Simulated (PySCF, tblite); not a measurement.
# C₅H₉ClO₂: Lewis adducts, NMR shifts, part 4 of 4

tblite 0.8.0 and PySCF 2.14.0. Atoms count from 0. Earlier steps stand in the parts before.

### 28 Single point (C₆H₁₂ClO₂−): B3LYP-D3(BJ)/ma-def2-SVP

Geometry: PBE0-D3(BJ)/ma-def2-SVP.

What the job is given:

```
{"job": {"kind": "sp", "xc": "B3LYP", "basis": "ma-def2-SVP", "d3": "d3bj", "grid": 1}, "charge": -1, "multiplicity": 1}
C      2.305840     0.933840    -0.511830
C      1.729699    -0.427270    -0.069578
O      1.638844    -0.591846     1.210842
O      0.350541    -0.387512    -0.787632
C     -0.611310    -1.177675    -0.180095
C     -1.296752    -0.454052     0.979532
C     -1.894751     0.867619     0.588226
Cl    -3.412993     0.701802    -0.416071
H      1.733657     1.729265    -0.010277
H      3.355462     1.002490    -0.182095
H      2.255934     1.087084    -1.603204
H     -1.359045    -1.458572    -0.948453
H     -0.177652    -2.113935     0.224476
H     -2.050890    -1.096146     1.469236
H     -0.480900    -0.244244     1.695625
H     -2.202787     1.471305     1.451850
H     -1.187235     1.429177    -0.036445
C      2.469404    -1.578410    -0.796485
H      3.497811    -1.647504    -0.405041
H      1.960678    -2.528133    -0.566895
H      2.502079    -1.445917    -1.891401
```

Log:

```text
final grid: 77424 points
cycle   1  E = -845.9010549579  dE =  7.761e-01  |g| = 1.112e+00  |ddm| = 5.632e+00
cycle   2  E = -840.8905030106  dE =  5.011e+00  |g| = 3.323e+00  |ddm| = 1.511e+03
cycle   3  E = -845.9938960205  dE = -5.103e+00  |g| = 8.707e-01  |ddm| = 1.511e+03
cycle   4  E = -846.1558762560  dE = -1.620e-01  |g| = 2.897e-01  |ddm| = 1.335e+00
cycle   5  E = -846.1663628566  dE = -1.049e-02  |g| = 2.553e-01  |ddm| = 1.076e+00
cycle   6  E = -846.1789707470  dE = -1.261e-02  |g| = 3.981e-02  |ddm| = 7.345e-01
cycle   7  E = -846.1792824942  dE = -3.117e-04  |g| = 1.357e-02  |ddm| = 1.496e-01
cycle   8  E = -846.1793237687  dE = -4.127e-05  |g| = 4.871e-03  |ddm| = 3.209e-02
cycle   9  E = -846.1793288273  dE = -5.059e-06  |g| = 7.402e-04  |ddm| = 1.170e-02
cycle  10  E = -846.1793289628  dE = -1.355e-07  |g| = 2.886e-04  |ddm| = 2.619e-03
cycle  11  E = -846.1793289814  dE = -1.859e-08  |g| = 5.966e-05  |ddm| = 9.472e-04
cycle  12  E = -846.1793289823  dE = -8.636e-10  |g| = 1.879e-05  |ddm| = 2.933e-04
converged SCF energy = -846.1793289823
```

It took 19 s on 1 thread of Arm Neoverse V1, shared host; peak memory 1.1 GiB.

### 29 Single point (CH₃−): B3LYP-D3(BJ)/ma-def2-SVP

Geometry: PBE0-D3(BJ)/ma-def2-SVP.

What the job is given:

```
{"job": {"kind": "sp", "xc": "B3LYP", "basis": "ma-def2-SVP", "d3": "d3bj", "grid": 1}, "charge": -1, "multiplicity": 1}
C      0.132473    -0.101303     0.226832
H      0.872309    -0.010293    -0.598983
H     -0.683927    -0.781647    -0.101811
H     -0.300412     0.903247     0.428426
```

Log:

```text
final grid: 12600 points
cycle   1  E = -39.6914505580  dE = -9.162e-02  |g| = 5.713e-01  |ddm| = 1.616e+00
cycle   2  E = -39.2507509274  dE =  4.407e-01  |g| = 1.154e+00  |ddm| = 3.790e+00
cycle   3  E = -39.8122379183  dE = -5.615e-01  |g| = 5.489e-02  |ddm| = 3.495e+00
cycle   4  E = -39.8139188180  dE = -1.681e-03  |g| = 1.060e-02  |ddm| = 2.740e-01
cycle   5  E = -39.8139484896  dE = -2.967e-05  |g| = 3.051e-03  |ddm| = 2.025e-02
cycle   6  E = -39.8139513999  dE = -2.910e-06  |g| = 9.351e-04  |ddm| = 5.670e-03
cycle   7  E = -39.8139516752  dE = -2.753e-07  |g| = 2.008e-04  |ddm| = 1.398e-03
cycle   8  E = -39.8139516886  dE = -1.347e-08  |g| = 1.764e-05  |ddm| = 2.946e-04
cycle   9  E = -39.8139516887  dE = -9.743e-11  |g| = 6.612e-07  |ddm| = 3.425e-05
converged SCF energy = -39.8139516887
```

Run time: 0.18 s. Hardware: 1 thread of Arm Neoverse V1, shared host.

### 30 Single point (C₆H₁₂ClO₂−): B3LYP-D3(BJ)/ma-def2-SVP in dimethylsulfoxide

Geometry: PBE0-D3(BJ)/ma-def2-SVP.

What the job is given:

```
{"job": {"kind": "sp", "xc": "B3LYP", "basis": "ma-def2-SVP", "d3": "d3bj", "grid": 1, "solvent": "dimethylsulfoxide"}, "charge": -1, "multiplicity": 1}
C      2.305840     0.933840    -0.511830
C      1.729699    -0.427270    -0.069578
O      1.638844    -0.591846     1.210842
O      0.350541    -0.387512    -0.787632
C     -0.611310    -1.177675    -0.180095
C     -1.296752    -0.454052     0.979532
C     -1.894751     0.867619     0.588226
Cl    -3.412993     0.701802    -0.416071
H      1.733657     1.729265    -0.010277
H      3.355462     1.002490    -0.182095
H      2.255934     1.087084    -1.603204
H     -1.359045    -1.458572    -0.948453
H     -0.177652    -2.113935     0.224476
H     -2.050890    -1.096146     1.469236
H     -0.480900    -0.244244     1.695625
H     -2.202787     1.471305     1.451850
H     -1.187235     1.429177    -0.036445
C      2.469404    -1.578410    -0.796485
H      3.497811    -1.647504    -0.405041
H      1.960678    -2.528133    -0.566895
H      2.502079    -1.445917    -1.891401
```

Log:

```text
final grid: 77424 points
cycle   1  E = -846.2664553408  dE = -3.574e-03  |g| = 6.237e-02  |ddm| = 1.555e+00
cycle   2  E = -846.2649888434  dE =  1.466e-03  |g| = 1.085e-01  |ddm| = 3.780e-01
cycle   3  E = -846.2674369709  dE = -2.448e-03  |g| = 1.121e-02  |ddm| = 2.459e-01
cycle   4  E = -846.2674625915  dE = -2.562e-05  |g| = 4.570e-03  |ddm| = 2.376e-02
cycle   5  E = -846.2674666895  dE = -4.098e-06  |g| = 1.311e-03  |ddm| = 8.674e-03
cycle   6  E = -846.2674669690  dE = -2.795e-07  |g| = 5.650e-04  |ddm| = 2.631e-03
cycle   7  E = -846.2674670359  dE = -6.691e-08  |g| = 8.235e-05  |ddm| = 1.257e-03
cycle   8  E = -846.2674670374  dE = -1.546e-09  |g| = 2.738e-05  |ddm| = 2.531e-04
converged SCF energy = -846.2674670374
```

Wall time 14 s (1 thread of Arm Neoverse V1, shared host); peak memory 1.2 GiB.

### 31 Single point (CH₃−): B3LYP-D3(BJ)/ma-def2-SVP in dimethylsulfoxide

Geometry: PBE0-D3(BJ)/ma-def2-SVP.

What the job is given:

```
{"job": {"kind": "sp", "xc": "B3LYP", "basis": "ma-def2-SVP", "d3": "d3bj", "grid": 1, "solvent": "dimethylsulfoxide"}, "charge": -1, "multiplicity": 1}
C      0.132473    -0.101303     0.226832
H      0.872309    -0.010293    -0.598983
H     -0.683927    -0.781647    -0.101811
H     -0.300412     0.903247     0.428426
```

Log:

```text
final grid: 12600 points
cycle   1  E = -39.9237154827  dE = -2.581e-03  |g| = 7.691e-02  |ddm| = 4.372e-01
cycle   2  E = -39.9205162186  dE =  3.199e-03  |g| = 1.292e-01  |ddm| = 2.092e-01
cycle   3  E = -39.9256669553  dE = -5.151e-03  |g| = 2.027e-03  |ddm| = 1.210e-01
cycle   4  E = -39.9256733856  dE = -6.430e-06  |g| = 4.912e-04  |ddm| = 1.531e-02
cycle   5  E = -39.9256741817  dE = -7.961e-07  |g| = 1.336e-04  |ddm| = 6.182e-03
cycle   6  E = -39.9256741999  dE = -1.822e-08  |g| = 4.215e-06  |ddm| = 1.004e-03
cycle   7  E = -39.9256741999  dE = -1.374e-11  |g| = 5.833e-07  |ddm| = 2.190e-05
converged SCF energy = -39.9256741999
```

Wall time 0.19 s (1 thread of Arm Neoverse V1, shared host).

### 32 Lewis adducts: B3LYP-D3(BJ)/ma-def2-SVP

This step combines the energies above: geometries from PBE0-D3(BJ)/ma-def2-SVP, zero-point and thermal terms from GFN2-xTB.

What the job is given:

```
{"job": {"kind": "la", "atoms": [1], "partners": ["H-", "CH3-"], "geom": {"xc": "PBE0", "basis": "ma-def2-SVP", "d3": "d3bj", "grid": 1}, "level": {"xc": "B3LYP", "basis": "ma-def2-SVP", "d3": "d3bj", "grid": 1, "solvents": ["dimethylsulfoxide"]}}, "charge": 0, "multiplicity": 1}
C      2.595354     0.814728    -0.480662
C      1.640744    -0.163505     0.135896
O      1.830498    -0.769268     1.160279
O      0.518578    -0.277565    -0.589304
C     -0.491036    -1.159486    -0.098436
C     -1.357723    -0.493268     0.952219
C     -2.072521     0.752897     0.477123
Cl    -3.266334     0.397570    -0.819506
H      2.225116     1.836683    -0.306501
H      3.581233     0.708190    -0.014576
H      2.660173     0.668323    -1.566983
H     -1.085559    -1.432709    -0.980343
H     -0.016005    -2.059584     0.317551
H     -2.092501    -1.230024     1.314692
H     -0.731250    -0.220836     1.818097
H     -2.635680     1.225024     1.292185
H     -1.372284     1.486979     0.056791
```

Output (the driver's rows laid out field by field):

```text
Lewis adducts, B3LYP-D3(BJ)/ma-def2-SVP // PBE0-D3(BJ)/ma-def2-SVP

row 1
  formula                 C5H10ClO2
  charge                  -1
  multiplicity            1
  smiles                  C[C@@H]([O-])OCCCCl
  kept                    yes
  pieces                  1
  point_group             C1
  partner                 H-
  start_atom              1
  bound_to                1 C 1.142
  nearest                 1 C 1.142
  parent_bonds_kept       yes
  electronic              170.05
  enthalpy                156.68
  free_energy             122.67
  solution                dimethylsulfoxide 45.51
  partner_charge          -0.004

row 2
  formula                 C6H12ClO2
  charge                  -1
  multiplicity            1
  smiles                  CC(C)([O-])OCCCCl
  kept                    yes
  pieces                  1
  point_group             C1
  partner                 CH3-
  start_atom              1
  bound_to                1 C 1.549
  nearest                 1 C 1.549
  parent_bonds_kept       yes
  electronic              231.15
  enthalpy                214.26
  free_energy             164.05
  solution                dimethylsulfoxide 121.94
  partner_charge          -0.104
```

Wall time 69 s (1 thread of Arm Neoverse V1, shared host).

Some single points behind these values are not shown above.

Energy given off on binding (kJ/mol, gas phase, 298 K for the thermal columns):

```tsv
partner	nearest atom	electronic	enthalpy	free energy
H-	C1, 1.14 Å	170.1	156.7	122.7
CH3-	C1, 1.55 Å	231.2	214.3	164.1
```

Enthalpies in a continuum (kJ/mol, same sign): dimethylsulfoxide: H- 45.5, CH3- 121.9.

### 33 What came out

What follows sums up all 4 parts.

| quantity | value |
| --- | --- |
| strongest single infrared mode (GFN2-xTB) | 1783 cm⁻¹, 428 km/mol |
| zero-point energy (GFN2-xTB) | 84.1 kcal/mol |
| point group | C1 |
| rotational constants (main isotopes) | 3.87, 0.75, 0.70 GHz |
| binding enthalpy (−ΔH), H- (wB97X-D3(BJ)/ma-def2-SVP) | 159.9 kJ/mol |
| binding enthalpy (−ΔH), CH3- (wB97X-D3(BJ)/ma-def2-SVP) | 225.9 kJ/mol |
| shieldings of C, H (PBE0/pcSseg-1, a mean where the table joins atoms) | C1 9.6, C4 124.8, C6 137.7, C5 151.3, C0 162.5, H11 27.0, H15 27.8, H8 29.3 ppm and more |
| binding enthalpy (−ΔH), H- (wB97X-D3(BJ)/6-31+G*) | 158.4 kJ/mol |
| binding enthalpy (−ΔH), CH3- (wB97X-D3(BJ)/6-31+G*) | 228.4 kJ/mol |
| binding enthalpy (−ΔH), H- (B3LYP-D3(BJ)/ma-def2-SVP) | 156.7 kJ/mol |
| binding enthalpy (−ΔH), CH3- (B3LYP-D3(BJ)/ma-def2-SVP) | 214.3 kJ/mol |

The lowest mode is imaginary (21i cm⁻¹), so the xTB geometry is not a minimum. The strongest single mode, at 1783 cm⁻¹, moves mainly C1 and O2. GFN2-xTB is a fitted tight-binding method: band positions and strengths are rough. Its intensities can rank the bands wrongly. Relaxing lowered the energy by 0.035 eV in 3 steps; the close pair that moved most is C0–H8, from 1.088 to 1.101 Å (PBE0/ma-def2-SVP). No frequency check was run at this level, so the end point may be a saddle. At wB97X-D3(BJ)/ma-def2-SVP the binding enthalpy (−ΔH) runs from 159.9 kJ/mol (H-) to 225.9 kJ/mol (CH3-). At PBE0/pcSseg-1: The widest tensor belongs to O2: span 706 ppm, with a paramagnetic part of -520 ppm. At wB97X-D3(BJ)/6-31+G* the binding enthalpy (−ΔH) runs from 158.4 kJ/mol (H-) to 228.4 kJ/mol (CH3-). At B3LYP-D3(BJ)/ma-def2-SVP the binding enthalpy (−ΔH) runs from 156.7 kJ/mol (H-) to 214.3 kJ/mol (CH3-).
